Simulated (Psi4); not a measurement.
**U-revPBE/cc-pVDZ run of C2F3Si (SMILES [C]#C[Si](F)(F)F)**

Aim: the vertical doublet–quartet gap of C2F3Si at U-revPBE/cc-pVDZ, from 2 runs. 

The calculation is run with Psi4 1.11.

27 further runs of the same task are left out: 27 that didn't finish.

## 1. The molecule

C2F3Si: 6 atoms, total charge 0, spin state doublet. SMILES: `[C]#C[Si](F)(F)F`. The shape is that of a PBE0-D4/def2-TZVP optimisation.

Bond lengths: C1–C2 1.209 Å, C2–Si3 1.796 Å, Si3–F4 1.568 Å, Si3–F5 1.568 Å, Si3–F6 1.568 Å. Angles: C1–C2–Si3 180.0°, C2–Si3–F4 110.5°, C2–Si3–F5 110.4°, C2–Si3–F6 110.5°, F4–Si3–F5 108.5°, F4–Si3–F6 108.5°, F5–Si3–F6 108.5°.

## 2. Energy and gradient at U-revPBE/cc-pVDZ

The input, run.py:

```python
import psi4

psi4.set_memory('2200 MB')
psi4.set_num_threads(1)
psi4.core.set_output_file('output.dat', False)

geom = psi4.geometry("""
0 2
C     -0.330200    -2.361200     0.703200
C     -0.165800    -1.214800     0.356500
Si     0.078600     0.488400    -0.158600
F     -1.011900     0.906200    -1.204900
F      1.491100     0.664500    -0.816000
F     -0.019800     1.452900     1.073600
units angstrom
symmetry c1
""")

psi4.set_options({
    'basis': 'cc-pVDZ',
    'reference': 'uks',
    'puream': True,
    'e_convergence': 1e-09,
    'd_convergence': 1e-08,
    'scf_type': 'pk',
    'dft_radial_points': 99,
    'dft_spherical_points': 590,
    'maxiter': 100,
})

result = psi4.gradient('REVPBE')
print('gradient / Eh bohr^-1')
print(result.np.round(6))
```

Started as:

```sh
$ python run.py
```

output.dat:

```text
[...]
  Running in c1 symmetry.
[...]
  Nuclear repulsion =  286.699050461002571
[...]
  Multiplicity = 2
[...]
  Nalpha       = 27
  Nbeta        = 26
[...]
    Number of basis functions: 88
[...]
   @UKS iter   1:  -664.74654665456819   -1.95637e-01   9.22283e-03 DIIS/ADIIS
[...]
   @UKS iter  15:  -665.04411044287292   -5.11591e-12   7.20511e-09 DIIS
[...]
   @S^2 Observed:                7.735803111E-01
[...]
    Orbital Energies [Eh]
    ---------------------
    Alpha Occupied:
       1A    -65.584180     2A    -24.309258     3A    -24.309243
       4A    -24.309232     5A    -10.001468     6A     -9.942935
       7A     -5.197293     8A     -3.604546     9A     -3.604545
      10A     -3.601667    11A     -1.145372    12A     -1.116409
      13A     -1.116386    14A     -0.727137    15A     -0.558744
      16A     -0.480514    17A     -0.462795    18A     -0.462785
      19A     -0.406484    20A     -0.406480    21A     -0.400816
      22A     -0.384829    23A     -0.384812    24A     -0.366179
      25A     -0.357415    26A     -0.302648    27A     -0.302647
    Alpha Virtual:
[...]
  @UKS Final Energy:  -665.04411044287292
   => Energetics <=
    Nuclear Repulsion Energy =            286.6990504610025710
    One-Electron Energy =               -1490.9921217492869800
    Two-Electron Energy =                 602.3005075253917084
    DFT Exchange-Correlation Energy =     -63.0515466799802198
    Empirical Dispersion Energy =           0.0000000000000000
    VV10 Nonlocal Energy =                  0.0000000000000000
    Total Energy =                       -665.0441104428729204
[...]
 Multipole Moments:
 ------------------------------------------------------------------------------------
     Multipole            Electronic (a.u.)      Nuclear  (a.u.)        Total (a.u.)
 ------------------------------------------------------------------------------------
 L = 1.  Multiply by 2.5417464519 to convert [e a0] to [Debye]
 Dipole X            :          0.2435664           -0.3034592           -0.0598927
 Dipole Y            :          1.6973301           -2.1150673           -0.4177371
 Dipole Z            :         -0.5132409            0.6397464            0.1265055
 Magnitude           :                                                    0.4405623
[...]
  -Total Gradient:
     Atom            X                  Y                   Z
    ------   -----------------  -----------------  -----------------
       1        0.007302841095     0.050920626157    -0.015399841221
       2       -0.005254876081    -0.036666993844     0.011087470424
       3        0.006046062196     0.041939618980    -0.012633954571
       4        0.040179139931    -0.014987839725     0.038352387902
       5       -0.051962694875    -0.006096855415     0.024031293255
       6        0.003681924881    -0.035172606768    -0.045498619345
[...]
```

Standard output:

```text
gradient / Eh bohr^-1
[[ 0.007303  0.050921 -0.0154  ]
 [-0.005255 -0.036667  0.011087]
 [ 0.006046  0.04194  -0.012634]
 [ 0.040179 -0.014988  0.038352]
 [-0.051963 -0.006097  0.024031]
 [ 0.003682 -0.035173 -0.045499]]
```

Wall time 39 s (1 thread of Intel Xeon Platinum 8488C (Sapphire Rapids), shared host); peak memory 1.1 GiB.

## 3. The quartet

The input, job.inp:

```
memory 2200 MB

molecule {
  0 4
  C     -0.62398757    -4.46202133     1.32885541
  C     -0.31331659    -2.29563930     0.67368736
  Si     0.14853247     0.92294224    -0.29971056
  F     -1.91221387     1.71246981    -2.27693101
  F      2.81777062     1.25572301    -1.54201652
  F     -0.03741658     2.74558309     2.02880997
  units au
  symmetry c1
  no_reorient
  no_com
}

set {
  reference uks
  puream true
  e_convergence 1e-09
  d_convergence 1e-08
  scf_type pk
  dft_radial_points 99
  dft_spherical_points 590
  maxiter 100
}

energy_value, wavefunction = gradient("revpbe/cc-pVDZ", return_wfn=True)
oeprop(wavefunction, "QUADRUPOLE", "DIPOLE", "WIBERG_LOWDIN_INDICES")
```

Started as:

```sh
$ psi4 -n 1 job.inp job.out
```

job.out, shortened:

```text
[...]
  Running in c1 symmetry.
[...]
  Nuclear repulsion =  286.699050401280147
[...]
  Multiplicity = 4
[...]
  Nalpha       = 28
  Nbeta        = 25
[...]
    Number of basis functions: 88
[...]
   @UKS iter   1:  -664.56341133970454   -1.25015e-02   8.29199e-03 ADIIS/DIIS
[...]
   @UKS iter  41:  -664.86081634534685   -4.66116e-12   4.29448e-09 DIIS
[...]
   @S^2 Observed:                3.762880818E+00
[...]
  @UKS Final Energy:  -664.86081634534685
   => Energetics <=
    Nuclear Repulsion Energy =            286.6990504012801466
    One-Electron Energy =               -1490.9498282792767441
    Two-Electron Energy =                 602.5088826162120768
    DFT Exchange-Correlation Energy =     -63.1189210835623484
    Empirical Dispersion Energy =           0.0000000000000000
    VV10 Nonlocal Energy =                  0.0000000000000000
    Total Energy =                       -664.8608163453468478
[...]
  -Total Gradient:
     Atom            X                  Y                   Z
    ------   -----------------  -----------------  -----------------
       1        0.036420247035     0.250411207625    -0.075330037217
       2       -0.037219320335    -0.243632807529     0.071877665509
       3        0.004772408647     0.061849994286    -0.021924207671
       4        0.042742484612    -0.022169520109     0.043372148482
       5       -0.053584839184    -0.007458252641     0.028728687038
       6        0.006861502572    -0.039065864923    -0.046784745205
[...]
 Multipole Moments:
 ------------------------------------------------------------------------------------
     Multipole            Electronic (a.u.)      Nuclear  (a.u.)        Total (a.u.)
 ------------------------------------------------------------------------------------
 L = 1.  Multiply by 2.5417464519 to convert [e a0] to [Debye]
 Dipole X            :         -4.3862560            4.2688912           -0.1173649
 Dipole Y            :        -24.4689233           23.7992108           -0.6697125
 Dipole Z            :          8.4777636           -8.2919293            0.1858343
 Magnitude           :                                                    0.7048573
 L = 2.  Multiply by 1.3450342976 to convert [e a0^2] to [Debye ang]
 Quadrupole XX       :       -136.6703121          107.6141715          -29.0561406
 Quadrupole XY       :        -24.0104024           24.3892678            0.3788654
[...]
```

It took 62 s on 1 thread of Intel Xeon Platinum 8488C (Sapphire Rapids), shared host; peak memory 1.1 GiB.

## 4. Results

Level: U-revPBE/cc-pVDZ.

```
                                        quantity          value
                           doublet: total energy  -665.04411 Eh
                          doublet: dipole moment         1.12 D
     doublet: HOMO energy (highest over α and β)       -7.89 eV
      doublet: LUMO energy (lowest over α and β)       -6.49 eV
                                   doublet: ⟨S²⟩          0.774
               doublet: largest force on an atom     2.963 eV/Å
                           quartet: total energy  -664.86082 Eh
                          quartet: dipole moment         1.79 D
     quartet: HOMO energy (highest over α and β)       -3.11 eV
                                   quartet: ⟨S²⟩          3.763
               quartet: largest force on an atom    13.576 eV/Å
vertical energy of the quartet above the doublet       4.988 eV
```

At this shape the quartet lies 4.99 eV (115 kcal/mol) above the doublet. The largest force (doublet) is 2.96 eV/Å: the shape isn't a stationary point for this species at this level.
